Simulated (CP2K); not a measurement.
# CH3ClF2OSi (SMILES O[Si](F)(F)CCl): a chain of runs

Wanted: a structure relaxation (singlet CH3ClF2OSi, PM3), then energy and gradient (doublet CH3ClF2OSi+, PM3), then a geometry optimisation (doublet CH3ClF2OSi+, PM3) of CH3ClF2OSi. 

Program for the calculation: CP2K 2026.2.

2 further runs of the same task are left out: 2 set aside as unsound or not needed.

### Step 1. The molecule

CH3ClF2OSi has 9 atoms, charge 0, and is taken as a singlet. As SMILES, `O[Si](F)(F)CCl`. The coordinates come from a GFN2-xTB relaxation. This is one conformer, not always the lowest. The run starts from this shape.

Bond lengths: O1–Si2 1.597 Å, Si2–F3 1.588 Å, Si2–F4 1.596 Å, Si2–C5 1.896 Å, C5–Cl6 1.795 Å, O1–H7 0.955 Å, C5–H8 1.088 Å, C5–H9 1.088 Å. Some angles: O1–Si2–F3 105.4°, O1–Si2–F4 111.1°, O1–Si2–C5 116.0°, F3–Si2–F4 104.0°, F3–Si2–C5 110.6°, F4–Si2–C5 109.1°, Si2–C5–Cl6 110.6°, Si2–O1–H7 123.7°, Si2–C5–H8 112.5°, Si2–C5–H9 112.5°.

### Step 2. A structure relaxation at PM3 (run 1)

The input, mol.inp:

```
&global
 project_name mol
 run_type GEO_OPT
 print_level LOW
&end global

&motion
 &geo_opt
  optimizer BFGS
  max_iter 100
  max_force 4.5E-04
  rms_force 3.0E-04
 &end geo_opt
 &print
  &trajectory
   &each
    geo_opt 1
   &end each
  &end trajectory
  &forces ON
   &each
    geo_opt 1
   &end each
  &end forces
  &restart OFF
  &end restart
  &restart_history OFF
  &end restart_history
 &end print
&end motion

&force_eval
 method QS
 &dft
  charge 0
  multiplicity 1
  &qs
   method PM3
   eps_default 1.0E-10
   &se
    &coulomb
     cutoff [angstrom] 50
     rc_range [angstrom] 0
    &end coulomb
    &exchange
     cutoff [angstrom] 50
     rc_range [angstrom] 0
    &end exchange
   &end se
  &end qs
  &poisson
   periodic NONE
   poisson_solver ANALYTIC
  &end poisson
  &scf
   scf_guess ATOMIC
   eps_scf 1.0E-07
   max_scf 80
   &diagonalization
    algorithm STANDARD
   &end diagonalization
   &mixing
    method DIRECT_P_MIXING
    alpha 0.4
   &end mixing
  &end scf
  &print
   &moments
    periodic F
    reference COM
    max_moment 1
   &end moments
   &mulliken OFF
   &end mulliken
   &hirshfeld OFF
   &end hirshfeld
  &end print
 &end dft
 &subsys
  &cell
   abc [angstrom] 11.7 11.2 12.1
   periodic NONE
  &end cell
  &coord
   O      1.712390    -0.722620    -0.141200
   Si     0.292330    -0.264310    -0.709840
   F      0.616910     0.620520    -1.988180
   F     -0.519180    -1.506950    -1.296090
   C     -0.817970     0.687910     0.495980
   Cl    -0.724950    -0.026780     2.139580
   H      1.829290    -1.174930     0.691330
   H     -0.521950     1.729580     0.599620
   H     -1.866860     0.657580     0.208800
  &end coord
  &topology
   &center_coordinates
   &end center_coordinates
  &end topology
 &end subsys
&end force_eval
```

On the command line:

```console
$ OMP_NUM_THREADS=1 cp2k.psmp -i mol.inp -o mol.out
```

Output:

```text
CP2K| version string:                                       CP2K version 2026.2
[...]
 GLOBAL| Method name                                                        CP2K
[...]
 GLOBAL| Run type                                                        GEO_OPT
[...]
                             - Atoms:                                          9
[...]
                             - Spherical basis functions:                     27
[...]
 Number of electrons:                                                         38
[...]
     1 P_Mix/Diag. 0.40E+00    0.0     0.81553742       -57.8938562464 -5.79E+01
[...]
  *** SCF run converged in    23 steps ***
[...]
 ENERGY| Total FORCE_EVAL ( QS ) energy [hartree]            -63.738394072510218
[...]
 OPT| Step number                                                              0
[...]
 OPT| Total energy [hartree]                                      -63.7383940725
[...]
 OPT| Step number                                                             38
[...]
 OPT| Total energy [hartree]                                      -63.7456503468
[...]
 OPT| Step number                                                             39
[...]
 OPT| Total energy [hartree]                                      -63.7456504818
[...]
 ***                    GEOMETRY OPTIMIZATION COMPLETED                      ***
[...]
    12 DIIS/Diag.  0.40E-07    0.0     0.00000010       -63.7456504818 -4.26E-14
  *** SCF run converged in    12 steps ***
  Core-core repulsion energy [eV]:                           2994.12867029265090
  Core Hamiltonian energy [eV]:                             -2891.79349092805069
  Two-electron integral energy [eV]:                        -3673.88508762283436
  Electronic energy [eV]:                                   -4728.73603473946878
  Total energy [eV]:                                        -1734.60736444681743
  Atomic reference energy [eV]:                              1722.17652520309070
  Heat of formation [kcal/mol]:                              -286.66198568278389
[...]
 SE_DIPOLE| Moment [Debye]          1.17165974      -1.03536502      -1.31642914
 SE_DIPOLE| Derivative [a.u.]       0.00000000       0.00000000       0.00000000
 ENERGY| Total FORCE_EVAL ( QS ) energy [hartree]            -63.745650481825166
[...]
```

It took 1.8 s on 1 thread of Arm Neoverse N1, shared host; peak memory 0.14 GiB.

Steps, from the record of the run:

| step | energy from the first frame kept (eV) | largest force (eV/Å) |
| --- | --- | --- |
| 1 | 0.0000 | 1.7778 |
| 3 | -0.0704 | 0.1873 |
| 5 | -0.0796 | 0.2195 |
| 7 | -0.0861 | 0.1067 |
| 9 | -0.0884 | 0.0765 |
| 11 | -0.0893 | 0.0709 |
| 13 | -0.0907 | 0.1716 |
| 15 | -0.0929 | 0.0442 |
| 17 | -0.0937 | 0.0506 |
| 19 | -0.0943 | 0.1127 |
| 21 | -0.0946 | 0.0330 |
| 23 | -0.0949 | 0.0157 |
| 25 | -0.0951 | 0.0562 |
| 27 | -0.0957 | 0.1056 |
| 29 | -0.0968 | 0.0913 |
| 31 | -0.0971 | 0.0839 |
| 33 | -0.0976 | 0.0394 |
| 35 | -0.0981 | 0.0282 |
| 37 | -0.0982 | 0.0153 |
| 39 | -0.0982 | 0.0071 |
| 40 | -0.0982 | 0.0071 |

After the run. Bond lengths: O1–Si2 1.681 Å, Si2–F3 1.586 Å, Si2–F4 1.587 Å, Si2–C5 1.887 Å, C5–Cl6 1.760 Å, O1–H7 0.945 Å, C5–H8 1.100 Å, C5–H9 1.100 Å. Some angles: O1–Si2–F3 106.5°, O1–Si2–F4 107.5°, O1–Si2–C5 114.9°, F3–Si2–F4 106.0°, F3–Si2–C5 110.9°, F4–Si2–C5 110.5°, Si2–C5–Cl6 104.6°, Si2–O1–H7 118.6°, Si2–C5–H8 112.8°, Si2–C5–H9 113.0°.

### Step 3. The doublet cation: energy and gradient at PM3 (run 2)

The input, qs.inp:

```
&GLOBAL
 PROJECT_NAME qs
 RUN_TYPE ENERGY_FORCE
 PRINT_LEVEL MEDIUM
&END GLOBAL

&FORCE_EVAL
 METHOD QUICKSTEP
 &DFT
  CHARGE 1
  MULTIPLICITY 2
  UNRESTRICTED_KOHN_SHAM T
  &QS
   METHOD PM3
   EPS_DEFAULT 1.0E-10
   &SE
    &COULOMB
     CUTOFF [angstrom] 50
     RC_RANGE [angstrom] 0
    &END COULOMB
    &EXCHANGE
     CUTOFF [angstrom] 50
     RC_RANGE [angstrom] 0
    &END EXCHANGE
   &END SE
  &END QS
  &POISSON
   PERIODIC NONE
   POISSON_SOLVER ANALYTIC
  &END POISSON
  # SCF settings
  &SCF
   SCF_GUESS ATOMIC
   EPS_SCF 1.0E-07
   MAX_SCF 50
   &OT ON
    MINIMIZER CG
    PRECONDITIONER FULL_ALL
   &END OT
   &OUTER_SCF
    EPS_SCF 1.0E-07
    MAX_SCF 8
   &END OUTER_SCF
  &END SCF
  &PRINT
   &MOMENTS
    PERIODIC F
    REFERENCE COM
    MAX_MOMENT 1
   &END MOMENTS
   &MO_CUBES
    NLUMO 5
    NHOMO -1
    WRITE_CUBE F
   &END MO_CUBES
   &HIRSHFELD OFF
   &END HIRSHFELD
  &END PRINT
 &END DFT
 # atoms, cell and kinds
 &SUBSYS
  # vacuum box
  &CELL
   ABC [angstrom] 11.6 11.1 11.9
   PERIODIC NONE
  &END CELL
  &COORD
   O      7.467608     4.475619     5.893345
   Si     6.122820     5.231155     5.226276
   F      6.667321     6.213640     4.106276
   F      5.281069     4.122750     4.463421
   C      5.035857     6.154001     6.462770
   Cl     5.615181     5.631027     8.040586
   H      7.531341     4.414694     6.834292
   H      5.129445     7.246659     6.379355
   H      3.968496     5.908654     6.362393
  &END COORD
  &TOPOLOGY
   &CENTER_COORDINATES
   &END CENTER_COORDINATES
  &END TOPOLOGY
 &END SUBSYS
 # extra output
 &PRINT
  &FORCES ON
  &END FORCES
 &END PRINT
&END FORCE_EVAL
```

On the command line:

```console
$ OMP_NUM_THREADS=1 cp2k.psmp -i qs.inp > qs.out 2>&1
```

Output:

```text
CP2K| version string:                                       CP2K version 2026.2
[...]
 GLOBAL| Method name                                                        CP2K
[...]
 GLOBAL| Run type                                                   ENERGY_FORCE
[...]
                             - Atoms:                                          9
[...]
                             - Spherical basis functions:                     27
[...]
 Number of electrons:                                                         19
[...]
     1 OT CG       0.15E+00    0.0     0.15062845       -57.4250295297 -5.74E+01
[...]
    17 OT CG       0.10E+01    0.0     0.00000006       -63.3830431353 -8.75E-12
  *** SCF run converged in    17 steps ***
  Core-core repulsion energy [eV]:                           2994.12860826482211
  Core Hamiltonian energy [eV]:                             -2844.74352550608774
  Two-electron integral energy [eV]:                        -3748.25079902144171
  Electronic energy [eV]:                                   -4718.86892501680904
  Total energy [eV]:                                        -1724.74031675198671
  Atomic reference energy [eV]:                              1722.17652520309070
  Heat of formation [kcal/mol]:                               -59.12244232859436
[...]
 SE_DIPOLE| Moment [Debye]          2.89262888      -2.45679956      -6.93093228
 SE_DIPOLE| Derivative [a.u.]       0.00000000       0.00000000       0.00000000
 *** WARNING in qs_scf_post_se.F:140 :: Printing of MO cube files not ***
 *** implemented for Semi-Empirical method.                           ***
 ENERGY| Total FORCE_EVAL ( QS ) energy [hartree]            -63.383043135327156
 FORCES| Atomic forces [hartree/bohr]
 FORCES|   Atom     x               y               z               |f|
 FORCES|      1 -1.54545302E-02  1.11673344E-02  8.89623547E-03   2.10403152E-02
 FORCES|      2  2.74614634E-02 -2.44982886E-02 -4.98468617E-02   6.19597267E-02
 FORCES|      3 -8.51427695E-03 -4.25338311E-03  1.49606686E-02   1.77314914E-02
 FORCES|      4  2.13544192E-03  1.21023845E-02  1.24987506E-02   1.75284508E-02
 FORCES|      5 -2.00958878E-03  9.67252431E-04  7.76468202E-02   7.76788434E-02
 FORCES|      6 -1.44121242E-02  1.21275668E-02 -4.22642566E-02   4.62715311E-02
 FORCES|      7  8.62094593E-03 -6.03457954E-03 -3.41859569E-03   1.10645224E-02
 FORCES|      8  5.20197190E-03  3.88762328E-03 -9.17676175E-03   1.12422010E-02
 FORCES|      9 -3.02930317E-03 -5.46591013E-03 -9.29599912E-03   1.12012701E-02
 FORCES| Sum     1.78329573E-15 -7.77156117E-16 -4.99600361E-16
 FORCES| Total atomic force                                       2.00841127E-15
[...]
```

Run time: 2.4 s. Hardware: 1 thread of Arm Neoverse N1, shared host; peak memory 0.14 GiB.

### Step 4. The doublet cation: a structure relaxation at PM3 (run 3)

The input, job.inp:

```
&GLOBAL
  PROJECT_NAME job
  RUN_TYPE GEO_OPT
  PRINT_LEVEL LOW
&END GLOBAL
&FORCE_EVAL
  METHOD QS
  &DFT
    CHARGE 1
    MULTIPLICITY 2
    UKS T
    &QS
      METHOD PM3
      EPS_DEFAULT 1.0E-10
      &SE
        &COULOMB
          CUTOFF [angstrom] 50
          RC_RANGE [angstrom] 0
        &END COULOMB
        &EXCHANGE
          CUTOFF [angstrom] 50
          RC_RANGE [angstrom] 0
        &END EXCHANGE
      &END SE
    &END QS
    &POISSON
      PERIODIC NONE
      POISSON_SOLVER ANALYTIC
    &END POISSON
    # self-consistent field
    &SCF
      SCF_GUESS ATOMIC
      EPS_SCF 1.0E-07
      MAX_SCF 50
      &OT ON
        MINIMIZER CG
        PRECONDITIONER FULL_ALL
      &END OT
      &OUTER_SCF
        EPS_SCF 1.0E-07
        MAX_SCF 8
      &END OUTER_SCF
    &END SCF
    &PRINT
      &MOMENTS
        PERIODIC F
        REFERENCE COM
        MAX_MOMENT 1
      &END MOMENTS
      &MULLIKEN OFF
      &END MULLIKEN
      &HIRSHFELD OFF
      &END HIRSHFELD
    &END PRINT
  &END DFT
  &SUBSYS
    # vacuum box
    &CELL
      ABC [angstrom] 11.6 11.1 11.9
      PERIODIC NONE
    &END CELL
    &COORD
      O      7.467608     4.475619     5.893345
      Si     6.122820     5.231155     5.226276
      F      6.667321     6.213640     4.106276
      F      5.281069     4.122750     4.463421
      C      5.035857     6.154001     6.462770
      Cl     5.615181     5.631027     8.040586
      H      7.531341     4.414694     6.834292
      H      5.129445     7.246659     6.379355
      H      3.968496     5.908654     6.362393
    &END COORD
    &TOPOLOGY
      &CENTER_COORDINATES
      &END CENTER_COORDINATES
    &END TOPOLOGY
  &END SUBSYS
&END FORCE_EVAL
# ionic moves
&MOTION
  &GEO_OPT
    OPTIMIZER BFGS
    MAX_ITER 100
    MAX_FORCE 4.5E-04
    RMS_FORCE 3.0E-04
  &END GEO_OPT
  &PRINT
    &TRAJECTORY
      &EACH
        GEO_OPT 1
      &END EACH
    &END TRAJECTORY
    &FORCES ON
      &EACH
        GEO_OPT 1
      &END EACH
    &END FORCES
    &RESTART OFF
    &END RESTART
    &RESTART_HISTORY OFF
    &END RESTART_HISTORY
  &END PRINT
&END MOTION
```

On the command line:

```console
$ OMP_NUM_THREADS=1 cp2k.psmp -i job.inp -o job.out
```

Output:

```text
CP2K| version string:                                       CP2K version 2026.2
 CP2K| Input file name                                                   job.inp

[... 162 lines left out ...]
 OPT| Total energy [hartree]                                      -63.3830431353
[... 271 lines left out ...]
 OPT| Convergence limit for maximum gradient                        0.0004500000
[... 268 lines left out ...]
 OPT| Maximum step size is converged                                          NO
[... 257 lines left out ...]
 SE_DIPOLE| Derivative [a.u.]       0.00000000       0.00000000       0.00000000
[... 274 lines left out ...]
 OPT| Maximum gradient is converged                                           NO
[... 272 lines left out ...]
 OPT| Convergence limit for RMS step size                           0.0015000000
[... 263 lines left out ...]
 OPT| Total energy [hartree]                                      -63.4228287366
[... 268 lines left out ...]
 SE_DIPOLE| Moment [a.u.]           0.46957834       0.59502904      -0.34122347
[... 228 lines left out ...]
 write_final_structure: Done!
[... 27 lines left out ...]
 -------------------------------------------------------------------------------
```

Wall time 41 s (1 thread of Arm Neoverse N1, shared host); peak memory 0.14 GiB.

The iterations ended before the threshold was met.

### Step 5. Results

| quantity | value |
| --- | --- |
| run 1, PM3: total energy at the end | -63.74565 Eh |
| run 1, PM3: dipole moment | 2.04 D |
| run 1, PM3: heat of formation | -286.7 kcal/mol |
| doublet cation, run 2: total energy | -63.38304 Eh |
| doublet cation, run 2: heat of formation at this unrelaxed shape | -59.1 kcal/mol |
| doublet cation, run 2: largest force on an atom | 3.994 eV/Å |
| doublet cation, run 3 | no result (not converged) |

In words: The optimisation (run 1, PM3) took 39 steps. 1 of the 3 runs did not end normally.
